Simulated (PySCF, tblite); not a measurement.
# C5H6GeO2Si: geometry, infrared bands and NMR shifts

What infrared bands and NMR shifts should C5H6GeO2Si (`C#C[SiH2][O][Ge@H]([C]#C)[CH]=O`) show?

Programs: tblite 0.8.0 and PySCF 2.14.0, with density-fitted response routines of our own. Each step states its level of theory. These are calculated values for one molecule in the gas phase, unless marked as measured. Atoms count from 0, in the outputs and in this text.

## Step 1: Starting geometry

15 atoms, charge 0, multiplicity 1; geometry from: force field or distance geometry start.

Bonds of the start (Å): C0–C1 1.22, C1–Si2 1.81, Si2–O3 1.71, O3–Ge4 1.79, Ge4–C5 1.90, C5–C6 1.21, Ge4–C7 1.91, C7–O8 1.22, C0–H9 1.06, Si2–H10 1.49, Si2–H11 1.47, Ge4–H12 1.54, C6–H13 1.07, C7–H14 1.08.

## Step 2: Geometry optimisation with GFN2-xTB

Job settings and geometry (Å):

```
{"job": {"kind": "relax", "xc": "GFN2-xTB", "basis": "xTB"}, "charge": 0, "multiplicity": 1}
C      4.291400    -0.052100    -0.169200
C      3.097700     0.203400    -0.174500
Si     1.328500     0.575900    -0.164600
O      0.471300    -0.889800     0.040800
Ge    -1.145800    -0.691300    -0.699100
C     -1.833900     1.030300    -0.271900
C     -2.268300     2.122900     0.000200
C     -2.276400    -2.029100     0.065500
O     -3.256400    -2.484400    -0.500800
H      5.328000    -0.290000    -0.167800
H      1.009300     1.214400    -1.469800
H      1.030000     1.508100     0.929000
H     -1.101500    -0.913200    -2.225800
H     -2.651100     3.096200     0.228400
H     -2.027100    -2.393400     1.052100
```

Started as:

```sh
> OMP_NUM_THREADS=1 python probes_run.py task.json out
```

One launch serves the whole session: the jobs run in the order shown.

What it wrote:

```text
step      E/eV     max force
  0    -691.24776    2.942
  1    -691.22751    6.333
  2    -691.40177    1.643
  3    -691.41934    2.107
  4    -691.46483    0.655
  5    -691.50053    0.665
  6    -691.52016    1.697
  7    -691.54837    0.721
  8    -691.56377    0.422
  9    -691.58361    0.493
 10    -691.59091    0.470
 11    -691.60083    0.278
 12    -691.60808    0.297
 13    -691.61766    0.324
 14    -691.62739    0.386
 15    -691.63566    0.275
 16    -691.64096    0.194
 17    -691.64493    0.199
 18    -691.64885    0.237
 19    -691.65351    0.298
 20    -691.65792    0.232
 21    -691.66098    0.180
 22    -691.66380    0.226
 23    -691.66796    0.228
 24    -691.67287    0.260
 25    -691.67723    0.190
 26    -691.68041    0.144
 27    -691.68286    0.158
 28    -691.68566    0.192
 29    -691.68993    0.257
 30    -691.69538    0.260
 31    -691.70116    0.244
 32    -691.70710    0.270
 33    -691.71336    0.245
 34    -691.71945    0.257
 35    -691.72510    0.222
 36    -691.72982    0.184
 37    -691.73394    0.204
 38    -691.73862    0.244
 39    -691.74419    0.240
 40    -691.75001    0.206
 41    -691.75552    0.173
 42    -691.76018    0.210
 43    -691.76204    0.415
 44    -691.76680    0.195
 45    -691.76973    0.110
 46    -691.77357    0.157
 47    -691.77640    0.152
 48    -691.77894    0.136
 49    -691.78097    0.222
 50    -691.78429    0.289
 51    -691.78685    0.257
 52    -691.78924    0.156
 53    -691.79117    0.101
 54    -691.79296    0.098
 55    -691.79433    0.108
 56    -691.79538    0.242
 57    -691.79627    0.125
 58    -691.79717    0.049
 59    -691.79802    0.107
 60    -691.79854    0.094
 61    -691.79912    0.067
 62    -691.79950    0.067
 63    -691.79998    0.067
 64    -691.80062    0.105
 65    -691.80145    0.110
 66    -691.80245    0.146
 67    -691.80357    0.142
 68    -691.80463    0.111
 69    -691.80540    0.105
 70    -691.80589    0.075
 71    -691.80619    0.043
 72    -691.80639    0.040
 73    -691.80659    0.042
 74    -691.80680    0.049
 75    -691.80701    0.046
 76    -691.80718    0.033
 77    -691.80730    0.024
 78    -691.80741    0.030
 79    -691.80754    0.034
 80    -691.80779    0.042
 81    -691.80815    0.057
 82    -691.80861    0.054
 83    -691.80912    0.048
 84    -691.80966    0.064
 85    -691.81032    0.078
 86    -691.81119    0.085
 87    -691.80715    0.505
 88    -691.81189    0.080
 89    -691.81230    0.055
 90    -691.81284    0.140
 91    -691.81346    0.036
 92    -691.81400    0.046
 93    -691.81354    0.314
 94    -691.81524    0.056
 95    -691.81592    0.066
 96    -691.81579    0.250
 97    -691.81750    0.079
 98    -691.81829    0.061
 99    -691.81846    0.245
100    -691.82041    0.087
101    -691.82136    0.060
102    -691.82198    0.341
103    -691.82402    0.111
104    -691.82473    0.051
105    -691.82525    0.114
106    -691.82565    0.041
107    -691.82580    0.031
108    -691.82600    0.063
109    -691.82608    0.025
110    -691.82614    0.027
111    -691.82622    0.048
112    -691.82630    0.033
113    -691.82638    0.035
114    -691.82645    0.021
115    -691.82651    0.050
116    -691.82657    0.038
117    -691.82669    0.022
118    -691.82680    0.023
119    -691.82694    0.032
120    -691.82706    0.038
121    -691.82721    0.036
122    -691.82739    0.036
123    -691.82761    0.032
124    -691.82783    0.037
125    -691.82802    0.051
126    -691.82816    0.041
127    -691.82827    0.038
128    -691.82840    0.028
129    -691.82853    0.031
130    -691.82867    0.030
131    -691.82878    0.027
132    -691.82887    0.022
133    -691.82893    0.025
134    -691.82900    0.030
135    -691.82907    0.044
136    -691.82915    0.034
137    -691.82925    0.038
138    -691.82936    0.045
139    -691.82949    0.047
140    -691.82964    0.042
141    -691.82987    0.053
142    -691.83015    0.047
143    -691.83051    0.058
144    -691.83081    0.057
145    -691.83107    0.055
146    -691.83130    0.044
147    -691.83165    0.054
148    -691.83198    0.063
149    -691.83229    0.050
150    -691.83245    0.049
151    -691.83257    0.023
152    -691.83263    0.021
153    -691.83269    0.017
154    -691.83273    0.020
155    -691.83277    0.013
156    -691.83281    0.015
157    -691.83286    0.018
158    -691.83292    0.018
159    -691.83296    0.015
160    -691.83300    0.018
161    -691.83304    0.020
162    -691.83312    0.026
163    -691.83323    0.030
164    -691.83338    0.043
165    -691.83353    0.039
166    -691.83365    0.033
167    -691.83375    0.031
168    -691.83386    0.021
169    -691.83397    0.020
170    -691.83406    0.028
171    -691.83413    0.030
172    -691.83422    0.030
173    -691.83432    0.036
174    -691.83441    0.018
175    -691.83443    0.062
176    -691.83450    0.020
177    -691.83454    0.013
178    -691.83464    0.023
179    -691.83472    0.055
180    -691.83484    0.042
181    -691.83499    0.085
182    -691.83510    0.088
183    -691.83520    0.143
184    -691.83538    0.075
185    -691.83547    0.066
186    -691.83561    0.042
187    -691.83573    0.119
188    -691.83592    0.093
189    -691.83620    0.033
190    -691.83562    0.394
191    -691.83667    0.127
192    -691.83697    0.039
193    -691.83729    0.139
194    -691.83753    0.091
195    -691.83782    0.053
196    -691.83794    0.043
197    -691.83801    0.044
198    -691.83806    0.039
199    -691.83812    0.058
200    -691.83820    0.036
201    -691.83825    0.032
202    -691.83830    0.022
203    -691.83834    0.012
204    -691.83837    0.017
205    -691.83840    0.024
206    -691.83843    0.023
207    -691.83844    0.010
```

Along the way: (not every step is listed) (the energy doesn't fall at every step)

| step | energy from step 0 (eV) | largest force (eV/Å) |
| --- | --- | --- |
| 0 | 0.0000 | 2.9420 |
| 1 | 0.0202 | 6.3333 |
| 2 | -0.1540 | 1.6434 |
| 3 | -0.1716 | 2.1072 |
| 4 | -0.2171 | 0.6545 |
| 5 | -0.2528 | 0.6651 |
| 6 | -0.2724 | 1.6968 |
| 7 | -0.3006 | 0.7214 |
| 8 | -0.3160 | 0.4217 |
| 27 | -0.4351 | 0.1576 |
| 46 | -0.5258 | 0.1573 |
| 65 | -0.5537 | 0.1097 |
| 84 | -0.5619 | 0.0642 |
| 103 | -0.5763 | 0.1106 |
| 122 | -0.5796 | 0.0362 |
| 141 | -0.5821 | 0.0533 |
| 160 | -0.5852 | 0.0175 |
| 179 | -0.5870 | 0.0550 |
| 198 | -0.5903 | 0.0388 |
| 202 | -0.5905 | 0.0221 |
| 203 | -0.5906 | 0.0118 |
| 204 | -0.5906 | 0.0168 |
| 205 | -0.5906 | 0.0236 |
| 206 | -0.5907 | 0.0231 |
| 207 | -0.5907 | 0.0101 |

Close pairs (by a distance rule), those that changed most:

| bond | before (Å) | after (Å) | change (Å) |
| --- | --- | --- | --- |
| Ge4–C7 | 1.911 | 2.019 | +0.108 |
| Si2–O3 | 1.710 | 1.630 | -0.081 |
| C1–Si2 | 1.808 | 1.857 | +0.049 |
| O3–Ge4 | 1.789 | 1.743 | -0.047 |
| C7–H14 | 1.081 | 1.112 | +0.031 |
| Ge4–H12 | 1.543 | 1.514 | -0.029 |
| C7–O8 | 1.220 | 1.194 | -0.026 |
| Si2–H10 | 1.488 | 1.463 | -0.025 |

The final coordinates are the input of the step that follows.

## Step 3: Infrared spectrum with GFN2-xTB

Job settings and geometry (Å):

```
{"job": {"kind": "ir", "xc": "GFN2-xTB", "basis": "xTB"}, "charge": 0, "multiplicity": 1}
C      2.986042    -1.546513     0.257139
C      2.535190    -0.452715     0.041484
Si     1.778264     1.206569    -0.308272
O      0.227322     1.013100    -0.770016
Ge    -1.141588    -0.030327    -1.042010
C     -2.639949     0.964624    -0.390849
C     -3.584351     1.570572     0.044270
C     -0.778518    -1.679005     0.065077
O     -0.874487    -2.803636    -0.324437
H      3.390370    -2.499875     0.447373
H      2.448640     1.835372    -1.446239
H      1.740443     1.993924     0.925336
H     -1.242546    -0.209598    -2.542461
H     -4.412130     2.107273     0.415244
H     -0.437116    -1.461774     1.100793
```

What it wrote:

```text
mode    cm-1     km/mol
  1     -20.2      2.33
  2      16.1      0.21
  3      24.0      1.60
  4      50.0      4.55
  5      81.2      2.50
  6      97.5      3.58
  7     110.3      8.06
  8     170.1      9.32
  9     205.5      1.70
 10     218.1     13.50
 11     270.1      6.04
 12     301.3     10.67
 13     323.7     26.39
 14     392.1     49.92
 15     488.3     30.74
 16     505.5    103.95
 17     530.4     56.76
 18     597.1    139.59
 19     605.3     31.53
 20     634.2    132.20
 21     646.4      4.20
 22     675.7     45.82
 23     683.0     62.87
 24     683.7     42.89
 25     686.7     51.14
 26     745.8     82.44
 27     746.9    395.57
 28     772.2    236.20
 29     923.9    541.20
 30    1316.1     75.65
 31    1759.6    256.71
 32    1873.9    370.55
 33    2174.9     29.07
 34    2207.2     52.08
 35    2224.3    388.01
 36    2240.1    190.01
 37    2670.6    119.79
 38    3335.1      1.33
 39    3349.3      1.36
```

Hardware: 1 thread of Arm Neoverse N1, shared host.

The strongest bands and the atoms that carry them (share of the mass-weighted mode):

| cm⁻¹ | km/mol | atoms |
| --- | --- | --- |
| 597 | 139.6 | H12 59 %, C7 19 % |
| 747 | 395.6 | H11 38 %, H10 35 %, Si2 18 % |
| 772 | 236.2 | H10 42 %, H11 42 % |
| 924 | 541.2 | O3 74 %, Si2 22 % |
| 1760 | 256.7 | C7 52 %, O8 40 % |
| 1874 | 370.6 | H12 92 % |
| 2224 | 388.0 | H11 78 %, H10 17 % |
| 2240 | 190.0 | H10 79 %, H11 18 % |

## Step 4: NMR shieldings: PBE0/pcSseg-1

The job, as its differences from that of step 3:

```diff
@@ -1,2 +1,2 @@
-{"job": {"kind": "ir", "xc": "GFN2-xTB", "basis": "xTB"}, "charge": 0, "multiplicity": 1}
+{"job": {"kind": "nmr", "xc": "PBE0", "basis": "pcSseg-1"}, "charge": 0, "multiplicity": 1}
 C      2.986042    -1.546513     0.257139
```

Method: GIAO PBE0/pcSseg-1 NMR shielding, non-relativistic, gas phase.

What it wrote:

```text
coarse grid: 64920 points
cycle   1  E = -2709.6435808604  dE =  5.733e-01  |g| = 1.426e+00  |ddm| = 4.084e+00
cycle   2  E = -2708.9375878796  dE =  7.060e-01  |g| = 2.378e+00  |ddm| = 2.550e+00
cycle   3  E = -2709.9045814210  dE = -9.670e-01  |g| = 4.118e-01  |ddm| = 1.906e+00
cycle   4  E = -2709.9338821214  dE = -2.930e-02  |g| = 1.329e-01  |ddm| = 3.170e-01
cycle   5  E = -2709.9357349872  dE = -1.853e-03  |g| = 7.095e-02  |ddm| = 1.182e-01
cycle   6  E = -2709.9367826182  dE = -1.048e-03  |g| = 1.378e-02  |ddm| = 5.802e-02
cycle   7  E = -2709.9368147767  dE = -3.216e-05  |g| = 7.081e-03  |ddm| = 1.331e-02
cycle   8  E = -2709.9368256454  dE = -1.087e-05  |g| = 1.651e-03  |ddm| = 5.133e-03
cycle   9  E = -2709.9368261362  dE = -4.908e-07  |g| = 4.281e-04  |ddm| = 1.478e-03
final grid: 135656 points
cycle  10  E = -2709.9368833711  dE =  5.150e-09  |g| = 7.787e-04  |ddm| = 1.947e-03
cycle  11  E = -2709.9368829760  dE =  3.951e-07  |g| = 1.571e-03  |ddm| = 1.421e-03
cycle  12  E = -2709.9368835016  dE = -5.256e-07  |g| = 1.154e-04  |ddm| = 9.348e-04
cycle  13  E = -2709.9368835048  dE = -3.221e-09  |g| = 2.829e-05  |ddm| = 1.091e-04
cycle  14  E = -2709.9368835050  dE = -1.601e-10  |g| = 9.997e-06  |ddm| = 2.430e-05
converged SCF energy = -2709.9368835050

GIAO shielding tensors (ppm)
atom      isotropic    diamagn.    paramagn.     s11        s22        s33       span
  0 C       82.824     260.065    -177.241      0.928      3.769    243.774    242.847
  1 C       96.334     263.125    -166.792     -5.376      6.111    288.267    293.642
  2 Si     400.738     880.139    -479.401    353.934    390.073    458.207    104.273
  3 O      315.264     405.174     -89.909    254.723    311.771    379.299    124.575
  4 Ge    1455.286    2753.328   -1298.042   1334.289   1423.598   1607.971    273.682
  5 C      100.094     268.192    -168.098     -0.679     10.191    290.771    291.450
  6 C       83.988     259.673    -175.685     -3.176      3.109    252.031    255.206
  7 C      -41.364     253.473    -294.837   -124.970    -78.099     78.978    203.948
  8 O     -534.610     398.067    -932.677  -1456.191   -523.426    375.786   1831.977
  9 H       29.711      32.902      -3.191     24.591     25.220     39.323     14.733
 10 H       26.406      27.358      -0.952     22.636     24.675     31.907      9.271
 11 H       26.251      29.102      -2.851     22.514     24.856     31.383      8.869
 12 H       26.369      26.209       0.160     19.878     21.696     37.534     17.656
 13 H       29.690      33.015      -3.326     24.474     24.602     39.993     15.519
 14 H       19.791      31.477     -11.687     13.717     21.319     24.336     10.619
```

It took 96 s on 1 thread of Arm Neoverse N1, shared host; peak memory 0.93 GiB.

The references, computed at this level on geometries of the same kind, shield at (ppm): ¹H TMS 31.72, ¹³C TMS 186.9, ²⁹Si TMS 349.2, ¹⁷O H2O 336.1, ⁷³Ge GeMe4 1331. Their shielding less the atom's gives the shift. The references are single molecules in the gas phase, so shifts against H2O, NH3, PH3, H3PO4 or CFCl3 are not on the usual liquid scales and can be off by tens of ppm.

| atoms | environment | σ (ppm) | δ (ppm) |
| --- | --- | --- | --- |
| C7 | carbonyl carbon | -41.4 | 228.3 |
| C0 | terminal alkyne carbon | 82.8 | 104.1 |
| C6 | terminal alkyne carbon | 84.0 | 102.9 |
| C1 | alkyne carbon | 96.3 | 90.6 |
| C5 | alkyne carbon | 100.1 | 86.8 |
| H14 | hydrogen on a carbonyl carbon | 19.79 | 11.93 |
| H11 | hydrogen on a silicon bonded to C, O | 26.25 | 5.47 |
| H12 | hydrogen on a germanium bonded to 2 C, O | 26.37 | 5.35 |
| H10 | hydrogen on a silicon bonded to C, O | 26.41 | 5.31 |
| H13 | hydrogen on a terminal alkyne carbon | 29.69 | 2.03 |
| H9 | hydrogen on a terminal alkyne carbon | 29.71 | 2.01 |
| Si2 | silicon bonded to C, O, 2 H | 400.7 | -51.6 |
| O8 | carbonyl oxygen | -534.6 | 870.7 |
| O3 | oxygen bonded to Ge, Si | 315.3 | 20.8 |
| Ge4 | germanium bonded to 2 C, O, H | 1455 | -124 |

The run also stored atomic charges by several schemes (e):

| atoms | Mulliken | IAO | Hirshfeld | ESP fit |
| --- | --- | --- | --- | --- |
| C0 | -0.16 | -0.18 | -0.07 | -0.30 |
| C1 | -0.24 | -0.36 | -0.16 | -0.21 |
| Si2 | 0.91 | 1.03 | 0.41 | 0.61 |
| O3 | -0.84 | -0.86 | -0.33 | -0.45 |
| Ge4 | 1.08 | 0.98 | 0.47 | 0.56 |
| C5 | -0.19 | -0.31 | -0.16 | -0.22 |
| C6 | -0.27 | -0.18 | -0.08 | -0.29 |
| C7 | -0.01 | 0.04 | 0.06 | 0.33 |
| O8 | -0.31 | -0.33 | -0.20 | -0.40 |

Mayer bond orders: C0–C1 2.55, C1–Si2 0.89, Si2–O3 0.98, O3–Ge4 0.72, Ge4–C5 0.78, C5–C6 2.69, Ge4–C7 0.83, C7–O8 1.98.

The fields below are evaluated on a grid from the run's orbitals.

Frontier orbitals at PBE0/pcSseg-1, with the share of their density that lies nearest to each atom:

| orbital | energy (eV) | lies on |
| --- | --- | --- |
| HOMO | -7.17 | O8 46 %; H14 14 %; C7 13 % |
| LUMO | -1.81 | C7 37 %; O8 27 %; Ge4 9 % |

ELF in a plane through or near 7 of the atoms.

Ten even steps from '0' (0.00) to '9' (1.00):
```
0000000000000000000000000000
0000000000000000000000000000
0000000000000000000000000000
0000000000000000000000000000
0000000000222100000000000000
0000000001334100000000000000
0000000001051233001221000000
0000002458162676104564320000
0000025666932785036876882000
0000036875731442174522883000
0000036138610012276686640000
0000299637400355336676300000
0000599965102657401343100000
0000199921003415400000000000
0000012000013676300000000000
0000000000037874200000000000
0000000000026752000000000000
0000000000001210000000000000
0000000000000000000000000000
0000000000000000000000000000
```
The map spans 14.8 Å across and 11.0 Å up, centred on the molecule. Atoms in the plane (x, y in Å): C0 (-3.3, -0.5), C1 (-2.6, 0.4), Si2 (-1.3, 1.7), C5 (2.8, 0.1), C6 (3.9, 0.3), C7 (0.2, -1.9), H9 (-4.0, -1.3).

On the surface of density 0.002 e/bohr³ the electrostatic potential runs from -1.25 V near O8 to 1.68 V near H13.

## Step 5: Summary of results

```
                                 quantity                                    value
strongest single infrared mode (GFN2-xTB)                     924 cm⁻¹, 541 km/mol
             zero-point energy (GFN2-xTB)                            50.5 kcal/mol
   ¹³C shifts against TMS (PBE0/pcSseg-1)      228.3, 104.1, 102.9, 90.6, 86.8 ppm
    ¹H shifts against TMS (PBE0/pcSseg-1)  11.93, 5.47, 5.35, 5.31, 2.03, 2.01 ppm
  ²⁹Si shifts against TMS (PBE0/pcSseg-1)                                -51.6 ppm
   ¹⁷O shifts against H2O (PBE0/pcSseg-1)                          870.7, 20.8 ppm
⁷³Ge shifts against GeMe4 (PBE0/pcSseg-1)                                 -124 ppm
    surface potential, least and greatest                       -1.25 V and 1.68 V
```

Relaxing lowered the energy by 0.591 eV in 207 steps; the close pair that moved most is Ge4–C7, from 1.911 to 2.019 Å. The lowest mode is imaginary (20i cm⁻¹), so the xTB geometry is not a minimum. The strongest single mode, at 924 cm⁻¹, moves mainly O3. GFN2-xTB is a fitted tight-binding method: band positions and strengths are rough. Its intensities can rank the bands wrongly. At PBE0/pcSseg-1: The widest tensor belongs to O8: span 1832 ppm, with a paramagnetic part of -933 ppm. By nearest atom (PBE0/pcSseg-1), the HOMO sits on O8 46 %; H14 14 % and the LUMO on C7 37 %; O8 27 %. Spin-orbit coupling is left out, which matters for shieldings and couplings at and beside the heavy atoms.
